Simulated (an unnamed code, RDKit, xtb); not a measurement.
**Isomers of C4H8S3, a sample narrowed down**

A sample of isomers of C4H8S3 is drawn. Aim: find which of them has the lowest free energy at 298.15 K, then its properties. The sample is small against all isomers, and the most stable one of this formula need not be in it.

The funnel: GFN2-xTB relaxations, single points with a density functional, relaxations at B3LYP/def2-SVP, harmonic vibrations (at GFN2-xTB), and a last energy at a higher level. All values are calculated.

## (1) Possible bonding patterns

Isomers were taken from a list of plausible structures; this is a sample, not all of them. That gives 4 candidates.

```csv
label,SMILES,spin
c094,CC1SCSCS1,singlet
c218,CSC1SCCS1,singlet
c526,CSCSC(C)=S,singlet
c807,S[C@@H]1CCSSC1,singlet
```

Candidates are built by distance geometry, with a force field where one applies, in up to four conformers (letters a to d).

## (2) Cheap relaxation of all starts

All 10 starts are relaxed the same way. One of them, c218a (taken from a list of plausible isomers, embedded by distance geometry and MMFF94), in full:

Input file start.xyz:

```xyz
15
c218a
C      2.017115     2.329964     0.546744
C      1.640961    -0.406453     0.317307
C      0.375237    -2.229299     1.893473
C     -0.268874    -2.232440     0.511350
S      0.837746     1.204342    -0.166859
S      1.344281    -0.706568     2.097103
S      0.987386    -1.760456    -0.671405
H      1.733508     3.393918     0.281738
H      2.995378     2.196382     0.167863
H      2.025102     2.243077     1.643043
H      2.712703    -0.337502     0.147073
H     -0.379769    -2.352989     2.688368
H      1.097763    -3.135409     1.922802
H     -0.684365    -3.242366     0.267373
H     -1.117360    -1.501690     0.532388
```

Launch:

```
$ xtb start.xyz --gfn 2 --opt
```

Log, cut to the lines that bear on the results:

```text
* xtb version 6.7.1
[...]
          :  # basis functions                  54          :
[...]
          :  # electrons                        42          :
[...]
          :  Hamiltonian                  GFN2-xTB          :
[...]
          :  net charge                          0          :
          :  unpaired electrons                  0          :
[...]
   *** convergence criteria satisfied after 12 iterations ***
[...]
   *** GEOMETRY OPTIMIZATION CONVERGED AFTER 16 ITERATIONS ***
[...]
   *** convergence criteria satisfied after 3 iterations ***
[...]
         ::                     SUMMARY                     ::
         :::::::::::::::::::::::::::::::::::::::::::::::::::::
         :: total energy             -22.364833961622 Eh    ::
         :: gradient norm              0.000595264564 Eh/a0 ::
         :: HOMO-LUMO gap              3.133694059895 eV    ::
         ::.................................................::
         :: SCC energy               -22.559583612870 Eh    ::
         :: -> isotropic ES            0.007279900896 Eh    ::
         :: -> anisotropic ES          0.000524012858 Eh    ::
         :: -> anisotropic XC          0.017655676584 Eh    ::
         :: -> dispersion             -0.014429363059 Eh    ::
         :: repulsion energy           0.194749651247 Eh    ::
         :: add. restraining           0.000000000000 Eh    ::
         :: total charge              -0.000000000000 e     ::
         :::::::::::::::::::::::::::::::::::::::::::::::::::::
[...]
        21        2.0000           -0.3713917             -10.1061 (HOMO)
        22                         -0.2562306              -6.9724 (LUMO)
[...]
     #   Z          covCN         q      C6AA      α(0)
     1   6          3.745    -0.048    21.497     6.614
     2   6          3.832     0.109    18.774     6.165
     3   6          3.860    -0.001    20.552     6.447
     4   6          3.842    -0.002    20.588     6.455
     5  16          2.186    -0.195   149.339    20.568
     6  16          2.283    -0.193   149.260    20.562
     7  16          2.353    -0.151   147.404    20.434
     8   1          0.925     0.066     2.132     2.283
     9   1          0.925     0.050     2.315     2.380
    10   1          0.925     0.063     2.164     2.300
    11   1          0.925     0.058     2.221     2.331
    12   1          0.925     0.059     2.215     2.327
    13   1          0.925     0.057     2.231     2.336
    14   1          0.925     0.062     2.173     2.305
[...]
     #   Z sym  total        # sym  WBO       # sym  WBO       # sym  WBO
 ---------------------------------------------------------------------------
     1   6      3.976 --     5      1.010     9      0.984     8      0.979
                            10      0.978
     2   6      3.963 --     7      1.013     6      0.975     5      0.971
                            11      0.964
     3   6      3.980 --     4      1.021     6      0.982    13      0.977
                            12      0.969
     4   6      3.979 --     3      1.021     7      0.989    15      0.972
                            14      0.966
     5  16      2.129 --     1      1.010     2      0.971
     6  16      2.135 --     3      0.982     2      0.975
     7  16      2.157 --     2      1.013     4      0.989
     8   1      0.996 --     1      0.979
     9   1      0.997 --     1      0.984
[...]
molecular dipole:
                 x           y           z       tot (Debye)
 q only:       -0.212      -0.054       0.408
   full:       -0.176       0.021       0.583       1.548
molecular quadrupole (traceless):
[...]
          | TOTAL ENERGY              -22.364833961622 Eh   |
          | GRADIENT NORM               0.000595264564 Eh/α |
          | HOMO-LUMO GAP               3.133694059895 eV   |
           -------------------------------------------------
[...]
```

## (3) The minima found

10 of the 10 relaxations converged. 10 distinct structures remain:

```csv
label,start,SMILES after,spin,energy (kcal/mol)
c807b,drawn,S[C@@H]1CCSSC1,singlet,0.0
c807a,drawn,S[C@@H]1CCSSC1,singlet,0.6
c218a,drawn,CSC1SCCS1,singlet,19.5
c218b,drawn,CSC1SCCS1,singlet,20.4
c094a,drawn,CC1SCSCS1,singlet,21.8
c094b,drawn,CC1SCSCS1,singlet,21.9
c526a,drawn,CSCSC(C)=S,singlet,27.2
c526b,drawn,CSCSC(C)=S,singlet,28.0
c526d,drawn,CSCSC(C)=S,singlet,30.4
c526c,drawn,CSCSC(C)=S,singlet,31.1
```

## (4) Single points on the low minima

A choice of the minima (the low ones first, few conformers of a pattern, up to a cap) and the lowest that fell apart get a single point at r2SCAN-D4/def2-SVP on the tight-binding geometry, and one at HF/STO-3G for comparison. The lowest singlets are also tried as triplets at the same geometry (label ending in t). The first, c807b:

Input file input.yaml:

```yaml
crystal:
  periodic: [false, false, false]
  atoms:
    - {symbol: C, position_ang: [-1.371455, 0.320617, 0.072472]}
    - {symbol: C, position_ang: [-0.311192, 1.009484, 0.932646]}
    - {symbol: C, position_ang: [0.870981, 0.085970, 1.217077]}
    - {symbol: C, position_ang: [-1.052857, 0.407251, -1.412645]}
    - {symbol: S, position_ang: [-2.999755, 1.121172, 0.389602]}
    - {symbol: S, position_ang: [1.230100, -1.019106, -0.209815]}
    - {symbol: S, position_ang: [0.755423, 0.242955, -1.722657]}
    - {symbol: H, position_ang: [-3.704533, 0.313315, -0.397604]}
    - {symbol: H, position_ang: [-1.472790, -0.722291, 0.386572]}
    - {symbol: H, position_ang: [-0.752090, 1.313018, 1.884233]}
    - {symbol: H, position_ang: [0.028449, 1.911736, 0.418787]}
    - {symbol: H, position_ang: [1.769869, 0.654763, 1.451584]}
    - {symbol: H, position_ang: [0.652564, -0.601144, 2.033558]}
    - {symbol: H, position_ang: [-1.577576, -0.358716, -1.983225]}
    - {symbol: H, position_ang: [-1.304555, 1.392318, -1.805462]}
basis:
  gaussian:
    orbitals: def2-SVP
hamiltonian:
  xc: r2scan
  dispersion: d4
scf:
  lower_state_search: off
```

Launch:

```
$ dft run input.yaml --threads 4 --pin off --max-ram 7830MiB --events-out events.jsonl --progress --plain --runs-dir runs
```

Log, cut to the lines that bear on the results:

```text
Warning: RAYON_NUM_THREADS=4 ignored (pool sized by the plan → 4); use --threads N
Functional definition: r2SCAN
  name "r2SCAN"
[...]
1711 factors; their error is unknown
[...]
mean field -36766.63080536 eV, -1351.1487607797 hartree, gradient 3.9e-6 eV, S^2 0.000000; 0 other end points of the search recorded, 0 dependent functions left out
reference -36766.63081526 eV, -1351.1487611435 hartree; 40, 40 occupied and 110, 110 virtual orbitals, 1711 factors
Total energy: -36766.76519971 eV, -1351.1536996809 hartree
Checks for a lower state left out: stability, starts, cluster_reference, orbital_swaps, neighbouring_geometries, increment
```

It took 2.4 s on 4 threads of Arm Neoverse V1, shared host; peak memory 0.22 GiB.

Relative energies in kcal/mol, each column from its lowest structure that stays in one piece:

```csv
label,SMILES,spin,GFN2-xTB,HF/STO-3G,r2SCAN-D4/def2-SVP
c807a,S[C@@H]1CCSSC1,singlet,0.6,8.8,0.0
c807b,S[C@@H]1CCSSC1,singlet,0.0,7.7,1.1
c218b,CSC1SCCS1,singlet,20.4,0.0,3.9
c218a,CSC1SCCS1,singlet,19.5,0.8,6.1
c094a,CC1SCSCS1,singlet,21.8,4.1,6.4
c526a,CSCSC(C)=S,singlet,27.2,37.6,6.4
c526b,CSCSC(C)=S,singlet,28.0,36.8,7.0
c094b,CC1SCSCS1,singlet,21.9,5.1,7.4
c807at,S[C@@H]1CCSSC1,triplet,–,–,87.1
c218bt,CSC1SCCS1,triplet,–,–,107.1
```

## (5) Refinement at B3LYP/def2-SVP

4 candidates are relaxed at B3LYP/def2-SVP (chosen among the lowest in one piece, one conformer a pattern). The first, c807a:

Input file input.yaml:

```yaml
crystal:
  periodic: [false, false, false]
  atoms:
    - {symbol: C, position_ang: [-1.471521, 1.702372, -0.495480]}
    - {symbol: C, position_ang: [-0.819118, 2.404639, 0.699340]}
    - {symbol: C, position_ang: [0.511455, 1.812376, 1.148743]}
    - {symbol: C, position_ang: [-2.082311, 0.335776, -0.158376]}
    - {symbol: S, position_ang: [-0.332550, 1.588265, -1.933785]}
    - {symbol: S, position_ang: [0.497344, -0.030378, 1.165781]}
    - {symbol: S, position_ang: [-1.489941, -0.337881, 1.438552]}
    - {symbol: H, position_ang: [0.469087, 0.662878, -1.410845]}
    - {symbol: H, position_ang: [-2.264607, 2.351863, -0.876302]}
    - {symbol: H, position_ang: [-0.645380, 3.451676, 0.441184]}
    - {symbol: H, position_ang: [-1.532320, 2.376504, 1.528158]}
    - {symbol: H, position_ang: [0.765631, 2.160980, 2.148763]}
    - {symbol: H, position_ang: [1.313689, 2.075949, 0.460907]}
    - {symbol: H, position_ang: [-1.869635, -0.397263, -0.936559]}
    - {symbol: H, position_ang: [-3.161676, 0.412926, -0.032267]}
basis:
  gaussian: {orbitals: def2-SVP}
hamiltonian: {xc: {name: B3LYP}}
scf: {lower_state_search: off}
relax: {f_tol: 0.006}
```

Launch:

```
$ dft run input.yaml --threads 4 --pin off --max-ram 7830MiB --events-out events.jsonl --progress --plain --runs-dir runs
```

Log, cut to the lines that bear on the results:

```text
Warning: RAYON_NUM_THREADS=4 ignored (pool sized by the plan → 4); use --threads N
[...]
Functional definition: B3LYP
  name "B3LYP"
[...]
1632 factors; integrals over basis functions are off by at most 3.3e-4 eV
[...]
mean field -36772.52504753 eV, -1351.3653701840 hartree, gradient 2.1e-6 eV, S^2 0.000000; 0 other end points of the search recorded, 0 dependent functions left out
[...]
reference -36772.52529435 eV, -1351.3653792544 hartree; 40, 40 occupied and 110, 110 virtual orbitals, 1632 factors
relax step   1: F+E_penalty+E_count = -36772.52504753 eV  Δ(F+E_penalty+E_count) = +0.000e0 eV  max|allowed force component| = 1.053e0 eV/Å  Δτ_max = 0.0000 Å  (16 SCF iters, accepted)
[...]
relax step   7: F+E_penalty+E_count = -36772.61878505 eV  Δ(F+E_penalty+E_count) = +1.072e-2 eV  max|allowed force component| = 4.430e-1 eV/Å  Δτ_max = 0.0192 Å  (19 SCF iters, rejected (line search))
[...]
Atom 6 at    -1.476756    -0.433428     1.414465 Å, force     0.000484     0.001045    -0.001723 eV/Å
Atom 7 at     0.484004     0.645991    -1.484217 Å, force     0.001021     0.000142     0.000173 eV/Å
Atom 8 at    -2.261364     2.333694    -0.885473 Å, force     0.000266     0.001075    -0.000841 eV/Å
Atom 9 at    -0.624492     3.461855     0.411208 Å, force    -0.000180    -0.000308    -0.000321 eV/Å
Atom 10 at    -1.539777     2.417584     1.508885 Å, force    -0.000610    -0.001045    -0.001146 eV/Å
Atom 11 at     0.732032     2.189981     2.211741 Å, force     0.000500     0.000462    -0.000253 eV/Å
Atom 12 at     1.349175     2.112637     0.538455 Å, force    -0.000619    -0.000028    -0.000422 eV/Å
Atom 13 at    -1.979641    -0.395489    -0.978875 Å, force    -0.000463    -0.000623    -0.000270 eV/Å
Atom 14 at    -3.175676     0.442744     0.038129 Å, force    -0.000877     0.000243     0.000166 eV/Å
Dipole moment:    -0.172052     0.320514     0.069207 e Å
Checks for a lower state left out: stability, starts, cluster_reference, orbital_swaps, neighbouring_geometries, increment
```

It took 21 s on 4 threads of Arm Neoverse V1, shared host; peak memory 0.42 GiB.

Energy change by step (eV): 0.0000, -0.0940, -0.1029, -0.1036, -0.1042, -0.1045, -0.0937, -0.1045.

After the run. Bond lengths: C1–C2 1.542 Å, C2–C3 1.535 Å, C1–C4 1.556 Å, C1–S5 1.851 Å, C3–S6 1.854 Å, C4–S7 1.842 Å, S6–S7 2.094 Å, S5–H8 1.355 Å, C1–H9 1.101 Å, C2–H10 1.102 Å, C2–H11 1.103 Å, C3–H12 1.100 Å, C3–H13 1.101 Å, C4–H14 1.098 Å, C4–H15 1.103 Å. Some angles: C1–C2–C3 116.1°, C2–C1–C4 114.0°, C2–C1–S5 113.2°, C4–C1–S5 112.8°, C2–C3–S6 113.8°, C1–C4–S7 114.6°, C3–S6–S7 99.5°, C4–S7–S6 99.0°, C1–C2–H10 108.9°, C1–C2–H11 107.7°.

## (6) The relaxed candidates

```csv
label,spin,r2SCAN-D4/def2-SVP (kcal/mol),"B3LYP/def2-SVP, relaxed (kcal/mol)",time
c807a,singlet,0.0,0.0,21 s
c218b,singlet,3.9,3.7,22 s
c526a,singlet,6.4,4.2,94 s
c094a,singlet,6.4,6.9,18 s
```

c807a: Bond lengths: C1–C2 1.542 Å, C2–C3 1.535 Å, C1–C4 1.556 Å, C1–S5 1.851 Å, C3–S6 1.854 Å, C4–S7 1.842 Å, S6–S7 2.094 Å, S5–H8 1.355 Å, C1–H9 1.101 Å, C2–H10 1.102 Å, C2–H11 1.103 Å, C3–H12 1.100 Å, C3–H13 1.101 Å, C4–H14 1.098 Å, C4–H15 1.103 Å. Some angles: C1–C2–C3 116.1°, C2–C1–C4 114.0°, C2–C1–S5 113.2°, C4–C1–S5 112.8°, C2–C3–S6 113.8°, C1–C4–S7 114.6°, C3–S6–S7 99.5°, C4–S7–S6 99.0°, C1–C2–H10 108.9°, C1–C2–H11 107.7°.

c218b: Bond lengths: C3–C4 1.523 Å, C1–S5 1.817 Å, C2–S5 1.826 Å, C2–S6 1.850 Å, C3–S6 1.830 Å, C2–S7 1.859 Å, C4–S7 1.833 Å, C1–H8 1.099 Å, C1–H9 1.100 Å, C1–H10 1.100 Å, C2–H11 1.099 Å, C3–H12 1.101 Å, C3–H13 1.102 Å, C4–H14 1.101 Å, C4–H15 1.102 Å. Some angles: C3–C4–S7 108.0°, C4–C3–S6 107.7°, C1–S5–C2 101.5°, S5–C2–S6 112.0°, S5–C2–S7 116.0°, S6–C2–S7 109.5°, C2–S6–C3 96.6°, C2–S7–C4 97.0°, C3–C4–H14 111.1°, C3–C4–H15 111.7°.

c526a: Bond lengths: C3–C4 1.513 Å, C1–S5 1.821 Å, C2–S5 1.815 Å, C2–S6 1.833 Å, C3–S6 1.760 Å, C3–S7 1.642 Å, C1–H8 1.100 Å, C1–H9 1.099 Å, C1–H10 1.100 Å, C2–H11 1.104 Å, C2–H12 1.099 Å, C4–H13 1.100 Å, C4–H14 1.102 Å, C4–H15 1.101 Å. Some angles: C4–C3–S6 110.4°, C4–C3–S7 122.3°, S6–C3–S7 127.4°, C1–S5–C2 100.6°, S5–C2–S6 115.0°, C2–S6–C3 104.8°, C3–C4–H13 109.6°, C3–C4–H14 109.2°, C3–C4–H15 112.8°, S5–C1–H8 111.5°.

c094a: Bond lengths: C1–C2 1.526 Å, C2–S5 1.851 Å, C3–S5 1.822 Å, C3–S6 1.837 Å, C4–S6 1.838 Å, C2–S7 1.853 Å, C4–S7 1.822 Å, C1–H8 1.103 Å, C1–H9 1.101 Å, C1–H10 1.101 Å, C2–H11 1.101 Å, C3–H12 1.099 Å, C3–H13 1.099 Å, C4–H14 1.099 Å, C4–H15 1.099 Å. Some angles: C1–C2–S5 108.1°, C1–C2–S7 113.1°, S5–C2–S7 114.3°, C2–S5–C3 100.9°, S5–C3–S6 114.8°, C3–S6–C4 98.3°, S6–C4–S7 114.7°, C2–S7–C4 100.7°, C1–C2–H11 109.9°, S5–C2–H11 108.2°.

## (7) Vibrations and thermal terms

The lowest few in one piece go on as finalists. In this search the thermal terms come from GFN2-xTB at its own nearest minimum. The first, c807a:

Input file start.xyz:

```xyz
15
c807a
C     -1.453273     1.686320    -0.511901
C     -0.806390     2.410309     0.685721
C      0.515910     1.822887     1.197085
C     -2.096026     0.316273    -0.150295
S     -0.345111     1.590072    -1.991906
S      0.565533    -0.030748     1.184792
S     -1.476756    -0.433428     1.414465
H      0.484004     0.645991    -1.484217
H     -2.261364     2.333694    -0.885473
H     -0.624492     3.461855     0.411208
H     -1.539777     2.417584     1.508885
H      0.732032     2.189981     2.211741
H      1.349175     2.112637     0.538455
H     -1.979641    -0.395489    -0.978875
H     -3.175676     0.442744     0.038129
```

Launch:

```
$ xtb start.xyz --gfn 2 --ohess tight
```

Log, cut to the lines that bear on the results:

```text
* xtb version 6.7.1
[...]
          :  # basis functions                  54          :
[...]
          :  # electrons                        42          :
[...]
          :  Hamiltonian                  GFN2-xTB          :
[...]
          :  net charge                          0          :
          :  unpaired electrons                  0          :
[...]
   *** convergence criteria satisfied after 12 iterations ***
[...]
   *** GEOMETRY OPTIMIZATION CONVERGED AFTER 11 ITERATIONS ***
[...]
   *** convergence criteria satisfied after 3 iterations ***
[...]
         ::                     SUMMARY                     ::
         :::::::::::::::::::::::::::::::::::::::::::::::::::::
         :: total energy             -22.395022488489 Eh    ::
         :: gradient norm              0.000191154402 Eh/a0 ::
         :: HOMO-LUMO gap              3.161690301427 eV    ::
         ::.................................................::
         :: SCC energy               -22.586897164056 Eh    ::
         :: -> isotropic ES            0.007169472508 Eh    ::
         :: -> anisotropic ES          0.000528376846 Eh    ::
         :: -> anisotropic XC          0.016228799521 Eh    ::
         :: -> dispersion             -0.015721673781 Eh    ::
         :: repulsion energy           0.191874675567 Eh    ::
         :: add. restraining           0.000000000000 Eh    ::
         :: total charge               0.000000000000 e     ::
         :::::::::::::::::::::::::::::::::::::::::::::::::::::
[...]
        21        2.0000           -0.3739764             -10.1764 (HOMO)
        22                         -0.2577865              -7.0147 (LUMO)
[...]
molecular dipole:
                 x           y           z       tot (Debye)
 q only:       -0.204       0.497       0.172
   full:       -0.406       0.719       0.262       2.203
molecular quadrupole (traceless):
[...]
          | TOTAL ENERGY              -22.395022488491 Eh   |
          | TOTAL ENTHALPY            -22.274085270156 Eh   |
          | TOTAL FREE ENERGY         -22.316362976363 Eh   |
          | GRADIENT NORM               0.000191175754 Eh/α |
[...]
```

## (8) Zero-point energy and free-energy terms

As xtb prints them, at 298.15 K, with its own treatment of low modes:

```csv
label,SMILES,spin,lowest mode (cm⁻¹),zero-point (kcal/mol),G − E (kcal/mol)
c807a,S[C@@H]1CCSSC1,singlet,67,70.2,49.4
c218b,CSC1SCCS1,singlet,46,69.9,48.3
c526a,CSCSC(C)=S,singlet,16i,68.5,45.4
c094a,CC1SCSCS1,singlet,49,70.1,49.0
```

c526a keeps an imaginary mode, a small one that points to a nearly free motion; the harmonic terms are rough for it.

## (9) Energies at the top level

Single points at CCSD(T)/def2-SVP + MP2/def2-TZVPP - MP2/def2-SVP on the refined geometries decide the order.

c807a, CCSD(T)/def2-SVP:

Input file input.yaml:

```yaml
crystal:
  periodic: [false, false, false]
  atoms:
    - symbol: C
      position_ang: [-1.453273, 1.686320, -0.511901]
    - symbol: C
      position_ang: [-0.806390, 2.410309, 0.685721]
    - symbol: C
      position_ang: [0.515910, 1.822887, 1.197085]
    - symbol: C
      position_ang: [-2.096026, 0.316273, -0.150295]
    - symbol: S
      position_ang: [-0.345111, 1.590072, -1.991906]
    - symbol: S
      position_ang: [0.565533, -0.030748, 1.184792]
    - symbol: S
      position_ang: [-1.476756, -0.433428, 1.414465]
    - symbol: H
      position_ang: [0.484004, 0.645991, -1.484217]
    - symbol: H
      position_ang: [-2.261364, 2.333694, -0.885473]
    - symbol: H
      position_ang: [-0.624492, 3.461855, 0.411208]
    - symbol: H
      position_ang: [-1.539777, 2.417584, 1.508885]
    - symbol: H
      position_ang: [0.732032, 2.189981, 2.211741]
    - symbol: H
      position_ang: [1.349175, 2.112637, 0.538455]
    - symbol: H
      position_ang: [-1.979641, -0.395489, -0.978875]
    - symbol: H
      position_ang: [-3.175676, 0.442744, 0.038129]
basis:
  gaussian:
    orbitals: def2-SVP
correlation:
  method: ccsd_t
  frozen_orbitals: {C: 1, S: 5, H: 0}
```

Launch:

```
$ dft run input.yaml --threads 4 --pin off --max-ram 7830MiB --events-out events.jsonl --progress --plain --runs-dir runs
```

Log, cut to the lines that bear on the results:

```text
Warning: RAYON_NUM_THREADS=4 ignored (pool sized by the plan → 4); use --threads N
Functional definition: HF
  name "HF"
[...]
1483 factors; integrals over basis functions are off by at most 1.2e-3 eV
[...]
mean field -36686.75054076 eV, -1348.2132152003 hartree, gradient 2.0e-6 eV, S^2 0.000000; 0 other end points of the search recorded, 0 dependent functions left out
19 core orbitals not correlated: weight in the atoms' cores, before any rotation towards them, 1.000 or more for the frozen orbitals, at most 0.000 for the correlated occupied ones
reference -36686.75054076 eV, -1348.2132152003 hartree; 21, 21 occupied and 110, 110 virtual orbitals, 1483 factors
second order -26.04795480 eV of doubles, -0.00000000 eV of singles
cycle   1  -27.33836714 eV  change    -1.3e0 eV  update   1.2e-1
[...]
cycle   9  -28.21928483 eV  change    8.1e-6 eV  update   2.4e-5
perturbative correction -1.00476509 eV, -0.0369244361 hartree
Total energy: -36715.97459068 eV, -1349.2871792261 hartree
```

Run time: 28 s. Hardware: 4 threads of Arm Neoverse V1, shared host; peak memory 1.2 GiB.

(Part 1 of 2 ends here.)
